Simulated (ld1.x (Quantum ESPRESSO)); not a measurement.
**Arsenic: generating and testing an ultrasoft potential**

Aim: build the potential from the settings below, then test how well it stands in for the atom: other configurations, scattering, ghost states and the plane-wave cutoff that it needs.

The numbers are computed with ld1.x (Quantum ESPRESSO) 7.5 (PBE, scalar-relativistic, spin-unpolarised reference atom).

## Step 1: Starting point

Typed settings, in words:

* element: arsenic (As, Z = 33)
* type: ultrasoft
* frozen core: [Ar]
* valence charge: 15
* reference configuration: 3d10 4s2 4p3
* partial waves: 4s (bound): rcut 1.20, rcutus 1.45 bohr; 4s channel at 2.75 Ry: rcut 1.20, rcutus 1.45 bohr; 4p (bound): rcut 1.45, rcutus 1.90 bohr; 4p channel at 2.7 Ry: rcut 1.45, rcutus 1.90 bohr; 3d (bound): rcut 0.40, rcutus 0.55 bohr; 3d channel at -2.2 Ry: rcut 0.40, rcutus 0.55 bohr
* local potential: all-electron potential smoothed inside 0.60 bohr (lloc = -1)
* core correction: Bessel-smoothed model core inside 0.30 bohr
* augmentation charge: built from norm-conserving waves at rcut, not smoothed further

The nodes and maxima of the atom's own shells, from an earlier all-electron run, set the scale for the radii.

All-electron outer shells of the reference configuration (PBE, scalar-relativistic, ld1.x):

```
shell  level (eV)  outermost node (bohr)  outermost maximum (bohr)
   3s     -190.31                   0.25                      0.52
   3p     -133.68                   0.22                      0.52
   3d      -40.65                      –                      0.47
   4s      -14.49                   0.73                      1.61
   4p       -5.19                   0.78                      2.00
```

## Step 2: Generating the potential

Contents of As.in:

```
 &input
   title='As', zed=33., rel=1, dft='PBE', iswitch=3,
   config='[Ar] 3d10 4s2 4p3',
   nld=3, rlderiv=2.05, eminld=-5.0, emaxld=5.0, deld=0.02
 /
 &inputp
   pseudotype=3, tm=.true., lloc=-1, rcloc=0.60,
   nlcc=.true., new_core_ps=.true., rcore=0.30,
   file_pseudopw='As.UPF', file_wfcaegen='ae.wfc', file_wfcncgen='nc.wfc', file_beta='beta', file_chi='chi', file_wfcusgen='us.wfc'
 /
6
4S  1  0   2.00   0.00  1.20  1.45  0.0
4S  1  0   0.00   2.75  1.20  1.45  0.0
4P  2  1   3.00   0.00  1.45  1.90  0.0
4P  2  1   0.00   2.70  1.45  1.90  0.0
3D  3  2  10.00   0.00  0.40  0.55  0.0
3D  3  2   0.00  -2.20  0.40  0.55  0.0
 &test
   configts(1)='3d10 4s2 4p3'
 /
```

Command:

```console
ld1.x < As.in > As.out
```

Output in As.out (without the banner and most projector matrices):

```text
     Program LD1 v.7.5
     --------------------------- All-electron run ----------------------------

     As
     scalar relativistic calculation

     atomic number is 33.00
     dft =PBE   lsd =0 sic =0 latt =0  beta=0.20 tr2=1.0E-14
     Exchange-correlation= PBE
                           (   1   4   3   4   0   0   0)
     mesh =1209 r(mesh) =  99.83237 a.u. xmin = -7.00 dx = 0.01250
     1 Ry =  13.60569312 eV, c = 137.03599908

     n l     nl                  e(Ry)          e(Ha)          e(eV)
     1 0     1S 1( 2.00)      -861.3695      -430.6848    -11719.5295
     2 0     2S 1( 2.00)      -109.2749       -54.6374     -1486.7602
     2 1     2P 1( 6.00)       -95.8167       -47.9084     -1303.6530
     3 0     3S 1( 2.00)       -13.9872        -6.9936      -190.3057
     3 1     3P 1( 6.00)        -9.8251        -4.9126      -133.6776
     3 2     3D 1(10.00)        -2.9874        -1.4937       -40.6457
     4 0     4S 1( 2.00)        -1.0653        -0.5326       -14.4939
     4 1     4P 1( 3.00)        -0.3818        -0.1909        -5.1949

     final scf error:  5.2E-15 reached in  40 iterations

     Etot =   -4521.616832 Ry,   -2260.808416 Ha,  -61519.731037 eV

     Ekin =    4608.673546 Ry,    2304.336773 Ha,   62704.197967 eV
     Encl =  -10898.739009 Ry,   -5449.369505 Ha, -148284.898385 eV
     Eh   =    1935.664236 Ry,     967.832118 Ha,   26336.053587 eV
     Exc  =    -167.215605 Ry,     -83.607802 Ha,   -2275.084206 eV

     normalization and overlap integrals

     s(1S/1S) =  1.000000  <r> =   0.0455  <r2> =    0.0028  r(max) =   0.0296
     s(2S/2S) =  1.000000  <r> =   0.2028  <r2> =    0.0485  r(max) =   0.1701
     s(2P/2P) =  1.000000  <r> =   0.1772  <r2> =    0.0385  r(max) =   0.1358
     s(3S/3S) =  1.000000  <r> =   0.5983  <r2> =    0.4125  r(max) =   0.5239
     s(3P/3P) =  1.000000  <r> =   0.6172  <r2> =    0.4477  r(max) =   0.5239
     s(3D/3D) =  1.000000  <r> =   0.6783  <r2> =    0.5823  r(max) =   0.4740
     s(4S/4S) =  1.000000  <r> =   1.9394  <r2> =    4.3371  r(max) =   1.6136
     s(4P/4P) =  1.000000  <r> =   2.5548  <r2> =    7.7624  r(max) =   1.9957

     ------------------------ End of All-electron run ------------------------

     --------------------- Generating US pseudopotential ---------------------

      Generating local potential from pseudized AE potential:
      Matching radius rcloc =   0.6000

      Local pseudo, rcloc= 0.594 Estimated cut-off energy=    69.22 Ry

      Computing core charge for nlcc:

       r > 0.30 : true rho core
      Core charge pseudized with two Bessel functions
      Integrated core pseudo-charge :  13.84

      Wfc   4S  rcut= 1.195  Using Troullier-Martins method
      Wfc-us  4S rcutus= 1.460  Estimated cut-off energy=    20.03 Ry

      Wfc   4S  rcut= 1.195  Using Troullier-Martins method
      Wfc-us  4S rcutus= 1.460  Estimated cut-off energy=    25.93 Ry

      Wfc   4P  rcut= 1.460  Using Troullier-Martins method
      Wfc-us  4P rcutus= 1.922  Estimated cut-off energy=    20.14 Ry

      Wfc   4P  rcut= 1.460  Using Troullier-Martins method
      Wfc-us  4P rcutus= 1.922  Estimated cut-off energy=    28.66 Ry

      Wfc   3D  rcut= 0.398  Using Troullier-Martins method
      Wfc-us  3D rcutus= 0.551  Estimated cut-off energy=   369.31 Ry

      Wfc   3D  rcut= 0.398  Using Troullier-Martins method
      Wfc-us  3D rcutus= 0.551  Estimated cut-off energy=   371.29 Ry

     ------------------- End of pseudopotential generation -------------------

     [... the all-electron block is printed once more ...]


     Computing logarithmic derivative in   2.05909
     Computing logarithmic derivative in   2.05909
     Computing the partial wave expansion
     R is outside the sphere for l=    0 j= 0.00
     R is outside the sphere for l=    0 j= 0.00
     R is outside the sphere for l=    1 j= 0.00
     R is outside the sphere for l=    1 j= 0.00
     R is outside the sphere for l=    2 j= 0.00
     R is outside the sphere for l=    2 j= 0.00

     ---------------------- Testing the pseudopotential ----------------------

     As
     scalar relativistic calculation

     atomic number is 33.00   valence charge is 15.00
     dft =PBE   lsd =0 sic =0 latt =0  beta=0.20 tr2=1.0E-14
     mesh =1209 r(mesh) =  99.83237 xmin = -7.00 dx = 0.01250

     n l     nl             e AE (Ry)        e PS (Ry)    De AE-PS (Ry)
     3 2     3D   1(10.00)       -2.98741       -2.98733       -0.00007
     1 0     4S   1( 2.00)       -1.06528       -1.06529        0.00001
     2 1     4P   1( 3.00)       -0.38182       -0.38182        0.00000

     eps = 6.2E-16  iter =  6

     Etot =   -4521.616832 Ry,   -2260.808416 Ha,  -61519.731037 eV
     Etotps =  -283.188750 Ry,    -141.594375 Ha,   -3852.979225 eV

     Ekin =     277.870539 Ry,     138.935270 Ha,    3780.621283 eV
     Encl =    -668.152109 Ry,    -334.076054 Ha,   -9090.672548 eV
     Ehrt =     197.263077 Ry,      98.631538 Ha,    2683.900886 eV
     Ecxc =     -94.444262 Ry,     -47.222131 Ha,   -1284.979647 eV
     (Ecc =     -56.918948 Ry,     -28.459474 Ha,    -774.421743 eV)
     Epseu=       4.274005 Ry,       2.137003 Ha,      58.150801 eV

     ---------------------- End of pseudopotential test ----------------------
```

Run time: 1.5 s. Hardware: 1 thread of Neoverse-V2, shared host. This counts the later configuration tests of the new file too.

All-electron and pseudo partial waves u(r) = r·R(r), from the program's wave files:

| r (bohr) | 4s AE | 4s PS | 3d AE | 3d PS |
| --- | --- | --- | --- | --- |
| 0.095 | 0.1652 | 0.0206 | 0.1710 | 0.0570 |
| 0.190 | 0.1530 | 0.0440 | 0.5939 | 0.3582 |
| 0.285 | -0.1395 | 0.0729 | 0.9520 | 0.8114 |
| 0.380 | -0.3382 | 0.1092 | 1.1478 | 1.1286 |
| 0.475 | -0.3706 | 0.1541 | 1.2033 | 1.2067 |
| 0.570 | -0.2803 | 0.2081 | 1.1679 | 1.1679 |
| 0.665 | -0.1255 | 0.2706 | 1.0835 | 1.0835 |
| 0.760 | 0.0507 | 0.3399 | 0.9779 | 0.9779 |
| 0.855 | 0.2220 | 0.4138 | 0.8669 | 0.8669 |
| 0.950 | 0.3746 | 0.4892 | 0.7594 | 0.7594 |
| 1.045 | 0.5026 | 0.5628 | 0.6597 | 0.6597 |
| 1.140 | 0.6047 | 0.6311 | 0.5698 | 0.5698 |
| 1.235 | 0.6820 | 0.6907 | 0.4901 | 0.4901 |
| 1.330 | 0.7372 | 0.7388 | 0.4203 | 0.4203 |
| 1.425 | 0.7732 | 0.7733 | 0.3596 | 0.3596 |
| 1.520 | 0.7929 | 0.7929 | 0.3073 | 0.3073 |
| 1.615 | 0.7991 | 0.7991 | 0.2622 | 0.2622 |
| 1.710 | 0.7941 | 0.7941 | 0.2235 | 0.2235 |
| 1.805 | 0.7803 | 0.7803 | 0.1904 | 0.1904 |
| 1.900 | 0.7596 | 0.7596 | 0.1620 | 0.1620 |
| 1.995 | 0.7337 | 0.7337 | 0.1377 | 0.1377 |
| 2.090 | 0.7039 | 0.7039 | 0.1171 | 0.1171 |
| 2.185 | 0.6715 | 0.6715 | 0.0995 | 0.0995 |
| 2.280 | 0.6374 | 0.6374 | 0.0845 | 0.0845 |
| 2.375 | 0.6026 | 0.6026 | 0.0717 | 0.0717 |
| 2.470 | 0.5675 | 0.5675 | 0.0608 | 0.0608 |

[end of part 1 of 2]
